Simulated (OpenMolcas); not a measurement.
# Os⁶⁺ with 4 ligands (fluoride): CASSCF and CASPT2 levels and susceptibility

Aim: the ligand-field states of Os⁶⁺ in this surrounding, its lowest levels with spin-orbit coupling and its magnetic susceptibility.

Method: state-averaged CASSCF and CASPT2, spin-orbit coupling by RASSI with atomic mean-field integrals. Code: OpenMolcas 26.06.

### Step 1. The atom as given

* Species: Os⁶⁺ (osmium, Z = 76, 70 electrons)
* Basis: ANO-RCC-VTZP [8s7p5d3f2g1h], 160 functions with the ligands
* Scalar Hamiltonian: DKH2, point nucleus
* Inactive shells: 1s 2s 2p 3s 3p 3d 4s 4p 4d 4f 5s 5p of the metal, and all ligand shells
* Active space: 2 electrons in 5 orbitals (5d)
* Some configurations of this space: 5d2
* Orbitals: optimised for each spin and parity, averaged over all roots

The outer shells:

5d2
```
5d [↑ ][↑ ][  ][  ][  ]
```

Os⁶⁺ is taken with 4 ligands (fluoride) in square coordination (D4h) at 1.73 Å. Ligand basis ANO-RCC-VDZP. The distances are assumed, not relaxed.

```xyz
5

Os    0.0000    0.0000    0.0000
F     1.7300    0.0000    0.0000
F     0.0000    1.7300    0.0000
F    -1.7300    0.0000    0.0000
F     0.0000   -1.7300    0.0000
```

Each step is its own input file, run in one work folder so that later steps find the files of earlier ones. Labels, J, g values, rates, χT and fits are worked out afterwards by a script from the matrices that RASSI stores.

### Step 2. GATEWAY and SEWARD: basis and integrals

The input, a.inp:

```
&GATEWAY
Coord
5

Os 0.0 0.0 0.0
F 1.730000 0.000000 0.000000
F 0.000000 1.730000 0.000000
F -1.730000 0.000000 0.000000
F 0.000000 -1.730000 0.000000
Basis=Os.ANO-RCC-VTZP,F.ANO-RCC-VDZP
Group=XYZ
NoMove
AngMom=0.0 0.0 0.0
AMFI
RICD
&SEWARD
```

Command:

```console
OMP_NUM_THREADS=1 MOLCAS_MEM=2457 MOLCAS_PROJECT=a pymolcas a.inp > a.log
```

Standard output:

```text
Basis set label: OS.ANO-RCC...8S7P5D3F2G1H.

      Electronic valence basis set:
      ------------------
      Associated Effective Charge  76.000000 au
      Associated Actual Charge     76.000000 au
      Nuclear Model: Point charge

      Shell  nPrim  nBasis  Cartesian Spherical Contaminant
         s      24       8        X
         p      21       7        X
         d      15       5                 X
         f      11       3                 X
         g       4       2                 X
         h       2       1                 X
                  Relativistic Douglas-Kroll-Hess integrals:
                    - DKH order of Hamiltonian: 2
                    - DKH order of Properties : 0
                  Atomic mean-field integrals
```

### Step 3. CASSCF: triplets of even parity, 10 roots

The input, a.inp:

```
&RASSCF
FileOrb=start.orb
Symmetry=1
Spin=3
nActEl=2 0 0
Inactive=25 29
Ras2=5 0
CIRoot=10 10 1
SDav=10
CIMx=300
Iter=150 100
PrWF=0.3
OrbListing=Nothing
MaxOrb=0
LevShft=1.0
>>> COPY $Project.JobIph JOB001
```

Command:

```console
OMP_NUM_THREADS=1 MOLCAS_MEM=2457 MOLCAS_PROJECT=a pymolcas a.inp > a.log
```

start.orb holds start orbitals that the driver prepared beforehand, or those of the step before.

Standard output (excerpt; [...] marks lines left out):

```text
[...]
      Number of active orbitals                  5
[...]
      Spin quantum number                      1.0
[...]
      Active orbitals                            5   0
[...]
      Number of CSFs                            10
      Number of root(s) required                10
[...]
      Convergence after 18 iterations
[...]
      Natural orbitals and occupation numbers for root  1
      sym 1:   0.012437   0.987563   0.012437   0.987563  -0.000000
      Natural orbitals and occupation numbers for root  2
      sym 1:   0.012437   0.012437   0.987563   0.987563  -0.000000
      Natural orbitals and occupation numbers for root  3
      sym 1:   1.000000  -0.000000   1.000000   0.000000  -0.000000
::    RASSCF root number  1 Total energy: -17634.65516062
::    RASSCF root number  2 Total energy: -17634.65516062
::    RASSCF root number  3 Total energy: -17634.63008432
[...]
::    RASSCF root number  7 Total energy: -17634.36988572
::    RASSCF root number  8 Total energy: -17634.29364055
::    RASSCF root number  9 Total energy: -17634.29364055
::    RASSCF root number 10 Total energy: -17634.23191254
```

### Step 4. CASSCF: singlets of even parity, 15 roots

The input, a.inp:

```
&RASSCF
FileOrb=start.orb
Symmetry=1
Spin=1
nActEl=2 0 0
Inactive=25 29
Ras2=5 0
CIRoot=15 15 1
SDav=15
CIMx=300
Iter=150 100
PrWF=0.3
OrbListing=Nothing
MaxOrb=0
LevShft=1.0
>>> COPY $Project.JobIph JOB002
```

Standard output (excerpt; [...] marks lines left out):

```text
[...]
      Number of active orbitals                  5
[...]
      Spin quantum number                      0.0
[...]
      Active orbitals                            5   0
[...]
      Number of CSFs                            15
      Number of root(s) required                15
[...]
      Convergence after 12 iterations
[...]
      Natural orbitals and occupation numbers for root  1
      sym 1:   0.004389   0.033294   0.033294   1.928453   0.000571
      Natural orbitals and occupation numbers for root  2
      sym 1:   0.000969   0.000969   0.999031   0.999031  -0.000000
      Natural orbitals and occupation numbers for root  3
      sym 1:   0.999031   0.000969   0.000969   0.999031  -0.000000
::    RASSCF root number  1 Total energy: -17634.63807510
::    RASSCF root number  2 Total energy: -17634.61921523
::    RASSCF root number  3 Total energy: -17634.61921523
[...]
::    RASSCF root number 12 Total energy: -17634.26110015
::    RASSCF root number 13 Total energy: -17634.26110015
::    RASSCF root number 14 Total energy: -17634.21154384
::    RASSCF root number 15 Total energy: -17633.93066393
```

### Step 5. RASSI: spin-orbit coupling between the states

The input, a.inp:

```
&RASSI
NrOfJobIphs=2 10 15
1 2 3 4 5 6 7 8 9 10
1 2 3 4 5 6 7 8 9 10 11 12 13 14 15
IphNames
JOB001
JOB002
EJob
SpinOrbit
DIPRint=1.0
SOCoupling=1000.0
Subsets=2
Property=9
'ANGMOM' 1 'ANGMOM' 2 'ANGMOM' 3 'MLTPL  1' 1 'MLTPL  1' 2 'MLTPL  1' 3
'AMFI' 1 'AMFI' 2 'AMFI' 3
SOProperty=3
'ANGMOM' 1 'ANGMOM' 2 'ANGMOM' 3
```

Command:

```console
OMP_NUM_THREADS=1 MOLCAS_MEM=2457 MOLCAS_PROJECT=a pymolcas a.inp > a.log
```

Standard output:

```text
SPIN-FREE ENERGIES:
  (Shifted by EMIN (a.u.) =     -17634.6551606193)

 SF State       Relative EMIN(au)   Rel lowest level(eV)    D:o, cm**(-1)

     1             0.0000000000        0.0000000000              0.0000
     2             0.0000000010        0.0000000264              0.0002
    11             0.0170855200        0.4649206830           3749.8382
     3             0.0250763029        0.6823609645           5503.6123
     4             0.0341179324        0.9283962363           7488.0206
    12             0.0359453891        0.9781238653           7889.1010
    13             0.0359453913        0.9781239264           7889.1015
    14             0.0422852904        1.1506413706           9280.5485
    15             0.0717701835        1.9529661839          15751.7346
     5             0.0947589005        2.5785210411          20797.1748
     6             0.0947589010        2.5785210562          20797.1749
    16             0.1068905087        2.9086389185          23459.7550
    17             0.1270176923        3.4563274860          27877.1612
    18             0.1270176935        3.4563275171          27877.1615
    19             0.1290495732        3.5116177815          28323.1075
    20             0.1988196719        5.4101588861          43635.8742
     7             0.2852749004        7.7627255005          62610.6036
    21             0.3211465363        8.7388424406          70483.5177
     8             0.3615200727        9.8374623347          79344.4847
     9             0.3615200736        9.8374623590          79344.4849
    22             0.3940604702       10.7229316587          86486.2764
    23             0.3940604716       10.7229316971          86486.2767
    10             0.4232480820       11.5171670382          92892.2168
    24             0.4436167768       12.0714274576          97362.6285
    25             0.7244966892       19.7145592444         159008.6438
     Dipole printing threshold changed to   1.00000000E+00
Eigenvalues of complex Hamiltonian:
   -----------------------------------
  (Shifted by EMIN (a.u.) =     -17634.6551606193)

 SO State       Relative EMIN(au)   Rel lowest level(eV)    D:o, cm**(-1)

     1            -0.0249647409        0.0000000000              0.0000
     2            -0.0079143709        0.4639642024           3742.1237
     3            -0.0079143702        0.4639642229           3742.1238
     4            -0.0070581420        0.4872633793           3930.0442
     5            -0.0035703938        0.5821698426           4695.5164
     6            -0.0015772775        0.6364052997           5132.9549
     7             0.0178066713        1.1638694172           9387.2399
     8             0.0178066723        1.1638694436           9387.2401
     9             0.0201665739        1.2280856386           9905.1787
    10             0.0278736220        1.4378051025          11596.6802
    11             0.0278736225        1.4378051139          11596.6803
    12             0.0278951904        1.4383920073          11601.4139
    13             0.0389254947        1.7385418769          14022.2859
    14             0.0436291048        1.8665336280          15054.6090
    15             0.0506029194        2.0563007913          16585.1844
    16             0.0506029204        2.0563008190          16585.1846
    17             0.0718600516        2.6347368262          21250.5856
    18             0.0853162553        3.0008987836          24203.8810
    19             0.0956387353        3.2817877745          26469.4035
    20             0.0957316746        3.2843167795          26489.8013
    21             0.0957316751        3.2843167944          26489.8014
    22             0.0974584319        3.3313042401          26868.7807
    23             0.1013425743        3.4369971387          27721.2514
    24             0.1133130334        3.7627299255          30348.4635
    25             0.1284420883        4.1744124813          33668.9073
    26             0.1284420893        4.1744125104          33668.9075
    27             0.1327055381        4.2904268605          34604.6264
    28             0.2012230240        6.1548826358          49642.4763
    29             0.2834520503        8.3924484306          67689.6616
    30             0.2838205543        8.4024759339          67770.5388
    31             0.2838205543        8.4024759352          67770.5388
    32             0.3158236105        9.2733234584          74794.3978
    33             0.3602399969       10.4819549037          84542.6678
    34             0.3629675001       10.5561740478          85141.2856
    35             0.3629675010       10.5561740712          85141.2858
    36             0.3635443291       10.5718703629          85267.8849
    37             0.3667253408       10.6584301005          85966.0363
    38             0.3671077405       10.6688357271          86049.9633
    39             0.3944542781       11.4129729244          92051.8346
    40             0.3944542794       11.4129729589          92051.8349
    41             0.4261144503       12.2744900999          99000.4392
Weights of the five most important spin-orbit-free states for each spin-orbit state.

 SO State  Total energy (au)           Spin-free states, spin, and weights
 -------------------------------------------------------------------------------------------------------
    1        -0.024965       1 1.0  0.3734    2 1.0  0.3734   11 0.0  0.1575    4 1.0  0.0800   19 0.0  0.0148
    2        -0.007914       1 1.0  0.8091    3 1.0  0.0926    4 1.0  0.0895   18 0.0  0.0033    6 1.0  0.0032
    3        -0.007914       2 1.0  0.8091    3 1.0  0.0926    4 1.0  0.0895   17 0.0  0.0033    5 1.0  0.0032
    4        -0.007058       1 1.0  0.5000    2 1.0  0.5000    6 1.0  0.0000    5 1.0  0.0000    8 1.0  0.0000
    5        -0.003570       2 1.0  0.3714    1 1.0  0.3714    3 1.0  0.2205   16 0.0  0.0231    5 1.0  0.0055
    6        -0.001577       2 1.0  0.4095    1 1.0  0.4095   14 0.0  0.1598   15 0.0  0.0090    5 1.0  0.0045
    7         0.017807       3 1.0  0.4407   12 0.0  0.3498    1 1.0  0.1040    4 1.0  0.0718    6 1.0  0.0169
    8         0.017807       3 1.0  0.4407   13 0.0  0.3498    2 1.0  0.1040    4 1.0  0.0718    5 1.0  0.0169
    9         0.020167      11 0.0  0.6742    4 1.0  0.2789    2 1.0  0.0181    1 1.0  0.0181   19 0.0  0.0082
   10         0.027874       4 1.0  0.4615    3 1.0  0.3824   12 0.0  0.1535    6 1.0  0.0008    7 1.0  0.0008
   11         0.027874       4 1.0  0.4615    3 1.0  0.3824   13 0.0  0.1535    5 1.0  0.0008    7 1.0  0.0008
   12         0.027895       3 1.0  0.7233    2 1.0  0.1142    1 1.0  0.1142    6 1.0  0.0211    5 1.0  0.0211
```

These steps: 42 s of run time, 1 thread of Arm Neoverse V1, shared host.

States without spin-orbit coupling:

```
  state  degeneracy  E (cm-1)
     3E           2         0
singlet           1      3750
triplet           1      5504
triplet           1      7488
     1E           2      7889
singlet           1      9281
singlet           1     15752
triplet           2     20797
singlet           1     23460
singlet           2     27877
singlet           1     28323
singlet           1     43636
triplet           1     62611
singlet           1     70484
triplet           2     79344
singlet           2     86486
triplet           1     92892
singlet           1     97363
singlet           1    159009
```

With spin-orbit coupling:

```csv
E (cm-1),Degeneracy,2S+1,g
0.0,1,3,
3742,2,3,0.00 0.00 0.95
3930,1,3,
4696,1,3,
5133,1,3,
9387,2,3,0.00 0.00 0.84
9905,1,1,
11597,2,3,0.00 0.00 0.54
11601,1,3,
14022,1,1,
15055,1,3,
16585,2,1,0.00 0.00 1.87
21251,1,1,
24204,1,3,
26469,1,3,
26490,2,3,0.00 0.00 1.20
26869,1,3,
27721,1,3,
30348,1,1,
33669,2,1,0.00 0.00 1.13
34605,1,1,
49642,1,1,
67690,1,3,
67771,2,3,0.00 0.00 4.11
```

Principal g values are given for doublets only; a zero marks a field direction without first-order Zeeman splitting.

Powder χT (cm³ K/mol): 0.00 at 2 K, 0.00 at 5 K, 0.00 at 10 K, 0.00 at 20 K, 0.01 at 50 K, 0.01 at 100 K, 0.02 at 150 K, 0.03 at 200 K, 0.04 at 250 K, 0.04 at 300 K.

The orbitals of the open shell are 63 to 74 % metal; the Mulliken charge of the metal is +2.56 e.

(Continued in part 2 of 2.)
